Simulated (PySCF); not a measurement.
**C6H5OS−: runs on many settings**

Aim: see how C6H5OS− (`C=Cc1ccoc1[S-]`) answers to the choice of functional, basis, grid and SCF options, and what happens with inputs that are wrong on purpose.

Programs: PySCF 2.14.0, with density-fitted response routines of our own. Each step states its level of theory. These are calculated values for one molecule in the gas phase, unless marked as measured. Atoms count from 0, in the outputs and in this text.

### Step 1. The starting structure

13 atoms, charge -1, multiplicity 1; geometry from: GFN2-xTB.

Bonds of the start (Å): C0–C1 1.34, C1–C2 1.43, C2–C3 1.43, C3–C4 1.35, C4–O5 1.36, O5–C6 1.37, C6–S7 1.68, C6–C2 1.40, C0–H8 1.08, C0–H9 1.08, C1–H10 1.08, C3–H11 1.07, C4–H12 1.07.

### Step 2. Indirect couplings: OLYP/6-31G

Job settings and geometry (Å):

```
{"job": {"kind": "j", "xc": "OLYP", "basis": "6-31G"}, "charge": -1, "multiplicity": 1}
C     -2.237240    -0.666382    -0.009219
C     -1.368139     0.348437    -0.065914
C      0.053602     0.252252    -0.019386
C      0.879287    -0.903960     0.092353
C      2.162633    -0.476016     0.094995
O      2.225535     0.880715    -0.008014
C      0.938870     1.337805    -0.078912
S      0.644023     2.981179    -0.216921
H     -3.303005    -0.504906    -0.051764
H     -1.915772    -1.692063     0.081103
H     -1.736409     1.364131    -0.156671
H      0.551355    -1.924783     0.161410
H      3.100873    -0.995923     0.159209
```

With the program's defaults for keys left out, this is: OLYP/6-31G indirect spin-spin coupling, non-relativistic, gas phase.

The run is started by

```console
$ OMP_NUM_THREADS=1 python probes_run.py task.json out
```

One launch serves the whole session: the jobs run in the order shown.

What it wrote:

```text
coarse grid: 12328 points
cycle   1  E = -704.8248907628  dE =  1.335e+00  |g| = 6.692e-01  |ddm| = 4.165e+00
cycle   2  E = -704.7118286948  dE =  1.131e-01  |g| = 9.649e-01  |ddm| = 2.426e+00
cycle   3  E = -704.9474290017  dE = -2.356e-01  |g| = 2.102e-01  |ddm| = 1.411e+00
cycle   4  E = -704.9601527248  dE = -1.272e-02  |g| = 5.784e-02  |ddm| = 3.789e-01
cycle   5  E = -704.9607474169  dE = -5.947e-04  |g| = 4.650e-02  |ddm| = 1.440e-01
cycle   6  E = -704.9613372919  dE = -5.899e-04  |g| = 4.081e-03  |ddm| = 5.381e-02
cycle   7  E = -704.9613398344  dE = -2.543e-06  |g| = 3.379e-03  |ddm| = 1.215e-02
cycle   8  E = -704.9613433099  dE = -3.475e-06  |g| = 8.415e-04  |ddm| = 5.979e-03
final grid: 117064 points
cycle   9  E = -704.8540378352  dE =  2.942e-05  |g| = 2.284e-02  |ddm| = 5.535e-02
cycle  10  E = -704.8535442392  dE =  4.936e-04  |g| = 5.014e-02  |ddm| = 8.488e-02
cycle  11  E = -704.8541472781  dE = -6.030e-04  |g| = 6.721e-03  |ddm| = 6.653e-02
cycle  12  E = -704.8541607065  dE = -1.343e-05  |g| = 9.174e-04  |ddm| = 9.276e-03
cycle  13  E = -704.8541609750  dE = -2.685e-07  |g| = 3.776e-04  |ddm| = 2.372e-03
cycle  14  E = -704.8541610121  dE = -3.714e-08  |g| = 1.077e-04  |ddm| = 5.624e-04
cycle  15  E = -704.8541610154  dE = -3.285e-09  |g| = 3.501e-05  |ddm| = 1.871e-04
cycle  16  E = -704.8541610157  dE = -2.733e-10  |g| = 1.494e-05  |ddm| = 5.821e-05
converged SCF energy = -704.8541610157

Indirect spin-spin couplings (Hz)
  i      j    bonds     total        FC       PSO       DSO        SD
  0 C    1 C    1     78.485    85.165    -6.861     0.181         -
  0 C    2 C    2     -0.618    -0.456    -0.155    -0.007         -
  0 C    3 C    3      2.289     2.291    -0.018     0.016         -
  0 C    4 C    4      0.282     0.367    -0.030    -0.055         -
  0 C    5 O    4      0.280     0.305    -0.062     0.037         -
  0 C    6 C    3      7.317     6.839     0.529    -0.051         -
  0 C    8 H    1    154.791   153.016     1.030     0.745         -
  0 C    9 H    1    151.548   149.830     0.922     0.796         -
  0 C   10 H    2     -2.304    -0.871    -0.998    -0.435         -
  0 C   12 H    5     -0.471    -0.314     0.089    -0.246         -
  1 C    2 C    1     75.491    78.097    -2.917     0.311         -
  1 C    3 C    2      1.480     1.475     0.004     0.001         -
  1 C    4 C    3      4.038     3.988     0.122    -0.072         -
  1 C    5 O    3      0.662     0.604     0.020     0.038         -
  1 C    6 C    2      1.951     1.914    -0.012     0.049         -
  1 C    7 S    3      0.565     0.655    -0.094     0.004         -
  1 C    8 H    2     -2.909    -1.174    -1.296    -0.439         -
  1 C    9 H    2     -4.487    -2.683    -1.392    -0.412         -
  1 C   10 H    1    153.220   151.858     0.270     1.092         -
  1 C   11 H    3      0.685     0.848    -0.114    -0.049         -
  1 C   12 H    4      0.465     0.676     0.149    -0.361         -
  2 C    3 C    1     65.916    69.034    -3.441     0.323         -
  2 C    4 C    2      2.450     2.186     0.217     0.047         -
  2 C    5 O    2     -0.604    -1.627     1.043    -0.021         -
  2 C    6 C    1     77.340    81.989    -5.041     0.391         -
  2 C    7 S    2     -1.098     0.331    -1.426    -0.002         -
  2 C    8 H    3     10.313    10.708    -0.021    -0.374         -
  2 C    9 H    3      5.826     5.933    -0.223     0.116         -
  2 C   10 H    2     -0.992    -0.595    -0.426     0.029         -
  2 C   11 H    2     -0.429     0.283    -0.508    -0.204         -
  2 C   12 H    3      3.281     3.744     0.043    -0.506         -
  3 C    4 C    1     80.928    86.681    -6.032     0.279         -
  3 C    5 O    2      0.791    -0.531     1.323    -0.001         -
  3 C    6 C    2      3.843     3.878    -0.100     0.064         -
  3 C    7 S    3     -0.470    -0.370    -0.076    -0.023         -
  3 C    8 H    4     -0.465    -0.299     0.091    -0.257         -
  3 C   10 H    3      4.956     5.184     0.161    -0.390         -
  3 C   11 H    1    151.516   149.669     0.712     1.135         -
  3 C   12 H    2      5.297     6.570    -0.796    -0.477         -
  4 C    5 O    1     26.019    22.026     4.164    -0.170         -
  4 C    6 C    2     -0.055     0.140    -0.227     0.032         -
  4 C    7 S    3     -0.161     0.316    -0.449    -0.028         -
  4 C    8 H    5     -0.607    -0.436     0.106    -0.277         -
  4 C    9 H    5     -0.386    -0.364     0.094    -0.116         -
  4 C   10 H    4     -0.436    -0.251     0.159    -0.344         -
  4 C   11 H    2      5.247     6.536    -0.937    -0.352         -
  4 C   12 H    1    180.202   178.555     0.473     1.174         -
  5 O    6 C    1     30.036    24.638     5.603    -0.205         -
  5 O    8 H    5     -0.215    -0.317    -0.046     0.148         -
  5 O   10 H    4      0.186     0.007     0.029     0.151         -
  5 O   11 H    3      0.010    -0.618     0.331     0.297         -
  5 O   12 H    2    -16.848   -17.420     0.457     0.114         -
  6 C    7 S    1    -27.638   -22.923    -4.777     0.062         -
  6 C    8 H    4     -0.283    -0.284     0.218    -0.217         -
  6 C    9 H    4     -1.425    -1.437     0.192    -0.180         -
  6 C   10 H    3      4.162     4.069    -0.210     0.302         -
  6 C   11 H    3      6.087     6.460     0.067    -0.440         -
  6 C   12 H    3      6.102     6.641     0.017    -0.556         -
  7 S    8 H    5     -0.151    -0.122     0.015    -0.044         -
  7 S   10 H    4     -0.171    -0.231    -0.022     0.081         -
  7 S   12 H    4     -0.459    -0.191    -0.159    -0.109         -
  8 H    9 H    2     -2.834    -1.258     1.618    -3.193         -
  8 H   10 H    3     11.618    12.178    -0.164    -0.396         -
  8 H   11 H    5     -0.475     0.106     0.299    -0.879         -
  8 H   12 H    6     -0.428     0.234     0.378    -1.039         -
  9 H   10 H    3     16.257    18.630     0.643    -3.016         -
  9 H   11 H    5      1.520     0.150    -0.861     2.231         -
 10 H   11 H    4     -1.526    -0.528     0.620    -1.617         -
 10 H   12 H    5     -0.152     0.765     0.544    -1.461         -
 11 H   12 H    3      2.511     3.332     0.217    -1.038         -
```

It took 13 s on 1 thread of Intel Xeon Platinum 8488C, shared host; peak memory 0.44 GiB.

The basis is not made for couplings: without tight functions at the nuclei these values are rough.

Beyond four bonds or across contacts, the largest of 1 Hz or more: H9–H11 1.5 Hz.

Couplings of 1 Hz or more over one to four bonds, nine at most for each number (isotopes 13C, 1H, 17O, 33S):

| pair | bonds | J (Hz) | Fermi contact (Hz) | dihedral (°) |
| --- | --- | --- | --- | --- |
| C4–H12 | 1 | 180.2 | 178.6 | – |
| C0–H8 | 1 | 154.8 | 153.0 | – |
| C1–H10 | 1 | 153.2 | 151.9 | – |
| C0–H9 | 1 | 151.5 | 149.8 | – |
| C3–H11 | 1 | 151.5 | 149.7 | – |
| C3–C4 | 1 | 80.9 | 86.7 | – |
| C0–C1 | 1 | 78.5 | 85.2 | – |
| C2–C6 | 1 | 77.3 | 82.0 | – |
| C1–C2 | 1 | 75.5 | 78.1 | – |
| O5–H12 | 2 | -16.8 | -17.4 | – |
| C3–H12 | 2 | 5.3 | 6.6 | – |
| C4–H11 | 2 | 5.2 | 6.5 | – |
| C1–H9 | 2 | -4.5 | -2.7 | – |
| C3–C6 | 2 | 3.8 | 3.9 | – |
| C1–H8 | 2 | -2.9 | -1.2 | – |
| H8–H9 | 2 | -2.8 | -1.3 | – |
| C2–C4 | 2 | 2.5 | 2.2 | – |
| C0–H10 | 2 | -2.3 | -0.9 | – |
| H9–H10 | 3 | 16.3 | 18.6 | -180 |
| H8–H10 | 3 | 11.6 | 12.2 | 0 |
| C2–H8 | 3 | 10.3 | 10.7 | -180 |
| C0–C6 | 3 | 7.3 | 6.8 | -180 |
| C6–H12 | 3 | 6.1 | 6.6 | 180 |
| C6–H11 | 3 | 6.1 | 6.5 | -180 |
| C2–H9 | 3 | 5.8 | 5.9 | 0 |
| C3–H10 | 3 | 5.0 | 5.2 | -180 |
| C6–H10 | 3 | 4.2 | 4.1 | 0 |
| H10–H11 | 4 | -1.5 | -0.5 | – |
| C6–H9 | 4 | -1.4 | -1.4 | – |

The spin-dipole term was not solved, so all couplings lack that part.

The response was solved for the nuclei of C, H alone, so couplings that need other nuclei can be missing.

Quadrupole couplings from the field gradients of the same density:

| atom | isotope | eQq/h (MHz) | η |
| --- | --- | --- | --- |
| S7 | 33S | -36.4 | 0.43 |
| O5 | 17O | -8.464 | 0.29 |

### Step 3. NMR shieldings: mPW1PW91/ANO-RCC-VDZP

The job, as its differences from that of step 2:

```diff
@@ -1,2 +1,2 @@
-{"job": {"kind": "j", "xc": "OLYP", "basis": "6-31G"}, "charge": -1, "multiplicity": 1}
+{"job": {"kind": "nmr", "xc": "mPW1PW91", "basis": "ANO-RCC-VDZP", "pop": false, "scf": {"conv": 0.01, "max_cycle": 57}}, "charge": -1, "multiplicity": 1}
 C     -2.237240    -0.666382    -0.009219
```

With the program's defaults for keys left out, this is: GIAO mPW1PW91/ANO-RCC-VDZP NMR shielding, non-relativistic, gas phase.

What it wrote:

```text
final grid: 117064 points
cycle   1  E = -704.7483036066  dE =  1.491e+00  |g| = 5.869e-01  |ddm| = 5.415e+00
cycle   2  E = -704.7365222611  dE =  1.178e-02  |g| = 6.857e-01  |ddm| = 1.473e+00
cycle   3  E = -704.8477920090  dE = -1.113e-01  |g| = 1.126e-01  |ddm| = 7.483e-01
cycle   4  E = -704.8505520752  dE = -2.760e-03  |g| = 2.889e-02  |ddm| = 1.317e-01
converged SCF energy = -704.8505520752

GIAO shielding tensors (ppm)
atom      isotropic    diamagn.    paramagn.     s11        s22        s33       span
  0 C      105.675     249.460    -143.785     21.004    126.782    169.239    148.235
  1 C       51.189     247.631    -196.441    -66.298     49.879    169.987    236.285
  2 C       75.235     250.615    -175.379     11.822     64.854    149.029    137.207
  3 C       81.363     253.797    -172.434     -6.495     86.054    164.529    171.023
  4 C       62.096     252.265    -190.169     -4.627     78.440    112.475    117.102
  5 O       35.109     392.120    -357.011   -102.481      3.830    203.978    306.460
  6 C        2.847     247.793    -244.946    -85.232     25.877     67.896    153.129
  7 S      641.309    1070.831    -429.523    424.341    741.491    758.095    333.754
  8 H       27.863      31.468      -3.604     25.640     26.060     31.889      6.249
  9 H       27.472      34.899      -7.427     25.001     25.806     31.609      6.608
 10 H       24.341      31.989      -7.648     20.993     21.986     30.043      9.050
 11 H       25.244      34.753      -9.510     23.541     24.744     27.447      3.906
 12 H       24.852      32.069      -7.216     22.622     25.261     26.674      4.052
```

It took 24 s on 1 thread of Intel Xeon Platinum 8488C, shared host; peak memory 0.67 GiB.

The run ended normally, but its values are not to be used for the molecule: the SCF threshold of 0.01 Eh is far too loose.

### Step 4. Nuclear shieldings: wB97X/aug-pcSseg-1

The job, as its differences from that of step 3:

```diff
@@ -1,2 +1,2 @@
-{"job": {"kind": "nmr", "xc": "mPW1PW91", "basis": "ANO-RCC-VDZP", "pop": false, "scf": {"conv": 0.01, "max_cycle": 57}}, "charge": -1, "multiplicity": 1}
+{"job": {"kind": "nmr", "xc": "wB97X", "basis": "aug-pcSseg-1", "pop": false}, "charge": -1, "multiplicity": 1}
 C     -2.237240    -0.666382    -0.009219
```

Level: GIAO wB97X/aug-pcSseg-1 NMR shielding, non-relativistic, gas phase.

What it wrote:

```text
coarse grid: 12328 points
cycle   1  E = -704.7823873336  dE =  1.827e+00  |g| = 6.024e-01  |ddm| = 9.203e+00
cycle   2  E = -704.8343652562  dE = -5.198e-02  |g| = 5.387e-01  |ddm| = 2.546e+00
cycle   3  E = -704.8872712700  dE = -5.291e-02  |g| = 8.088e-02  |ddm| = 1.161e+00
cycle   4  E = -704.8886109058  dE = -1.340e-03  |g| = 4.263e-02  |ddm| = 3.878e-01
cycle   5  E = -704.8890265360  dE = -4.156e-04  |g| = 1.278e-02  |ddm| = 1.356e-01
cycle   6  E = -704.8890775745  dE = -5.104e-05  |g| = 4.629e-03  |ddm| = 5.546e-02
cycle   7  E = -704.8890861804  dE = -8.606e-06  |g| = 1.416e-03  |ddm| = 1.936e-02
final grid: 117064 points
cycle   8  E = -704.9557676754  dE = -1.154e-04  |g| = 3.822e-03  |ddm| = 3.664e-01
cycle   9  E = -704.9557697795  dE = -2.104e-06  |g| = 2.795e-03  |ddm| = 4.018e-02
cycle  10  E = -704.9557711035  dE = -1.324e-06  |g| = 1.012e-03  |ddm| = 5.694e-03
cycle  11  E = -704.9557713086  dE = -2.051e-07  |g| = 2.805e-04  |ddm| = 4.062e-03
cycle  12  E = -704.9557713322  dE = -2.362e-08  |g| = 6.712e-05  |ddm| = 1.088e-03
cycle  13  E = -704.9557713361  dE = -3.899e-09  |g| = 3.090e-05  |ddm| = 4.976e-04
cycle  14  E = -704.9557713369  dE = -8.185e-10  |g| = 1.442e-05  |ddm| = 2.228e-04
converged SCF energy = -704.9557713369

GIAO shielding tensors (ppm)
atom      isotropic    diamagn.    paramagn.     s11        s22        s33       span
  0 C       97.370     276.892    -179.522      2.216    122.475    167.418    165.202
  1 C       39.068     252.029    -212.961    -88.873     40.137    165.939    254.812
  2 C       73.221     242.338    -169.117      5.584     67.912    146.167    140.584
  3 C       74.443     255.533    -181.090    -22.318     81.494    164.152    186.470
  4 C       53.471     260.714    -207.243    -19.294     71.808    107.898    127.192
  5 O       24.009     389.437    -365.429   -112.348     -7.767    192.140    304.488
  6 C       -9.400     237.425    -246.825   -108.128     11.001     68.926    177.054
  7 S      597.485    1059.961    -462.476    356.367    707.931    728.158    371.791
  8 H       27.730      31.923      -4.193     25.827     25.876     31.487      5.660
  9 H       27.243      35.204      -7.961     24.642     25.964     31.123      6.482
 10 H       23.777      26.744      -2.967     19.941     21.226     30.166     10.225
 11 H       25.181      33.055      -7.874     23.570     24.417     27.557      3.987
 12 H       25.006      29.412      -4.406     22.600     25.557     26.861      4.262
```

Wall time 52 s (1 thread of Intel Xeon Platinum 8488C, shared host); peak memory 1.3 GiB.

Shifts follow as δ = σ(reference) − σ, with reference shieldings (ppm) from runs at the same level and on the same kind of geometry: 1H TMS 31.76, 13C TMS 190.0, 17O H2O 327.5. The references are single molecules in the gas phase, so shifts against H2O, NH3, PH3, H3PO4 or CFCl3 are not on the usual liquid scales and can be off by tens of ppm.

| atoms | environment | σ (ppm) | δ (ppm) |
| --- | --- | --- | --- |
| C6 | aromatic carbon bearing sulfur | -9.4 | 199.4 |
| C1 | alkene CH | 39.1 | 151.0 |
| C4 | aromatic CH next to the ring oxygen | 53.5 | 136.6 |
| C2 | substituted aromatic carbon | 73.2 | 116.8 |
| C3 | aromatic CH | 74.4 | 115.6 |
| C0 | terminal =CH2 carbon | 97.4 | 92.7 |
| H10 | hydrogen on an alkene CH | 23.78 | 7.99 |
| H12 | hydrogen on an aromatic CH next to the ring oxygen | 25.01 | 6.76 |
| H11 | hydrogen on an aromatic CH | 25.18 | 6.58 |
| H9 | hydrogen on a terminal =CH2 carbon | 27.24 | 4.52 |
| H8 | hydrogen on a terminal =CH2 carbon | 27.73 | 4.03 |
| O5 | aromatic ring oxygen | 24.0 | 303.5 |
| S7 | sulfur bonded to C | 597 | – |

Ring of atoms C2, C3, C4, O5, C6: NICS(0) -7.3, NICS(1) -6.3, NICS(1)zz -17.2 ppm (means of both faces).

### Step 5. Shielding tensors: SCAN/6-31G

The job, as its differences from that of step 4:

```diff
@@ -1,2 +1,2 @@
-{"job": {"kind": "nmr", "xc": "wB97X", "basis": "aug-pcSseg-1", "pop": false}, "charge": -1, "multiplicity": 1}
+{"job": {"kind": "nmr", "xc": "SCAN", "basis": "6-31G", "pop": true, "scf": {"conv": 0.01, "max_cycle": 82}}, "charge": -1, "multiplicity": 1}
 C     -2.237240    -0.666382    -0.009219
```

With the program's defaults for keys left out, this is: SCAN/6-31G.

What it wrote:

```text
NotImplementedError: meta-GGA GIAO
```

Wall time 6.3 s (1 thread of Intel Xeon Platinum 8488C, shared host); peak memory 0.47 GiB.

Diagnosis: This response code has no terms for the kinetic-energy density, so it refuses meta-GGA functionals here. The remedy is to take a GGA or a hybrid, or another code.

[end of part 1 of 2]
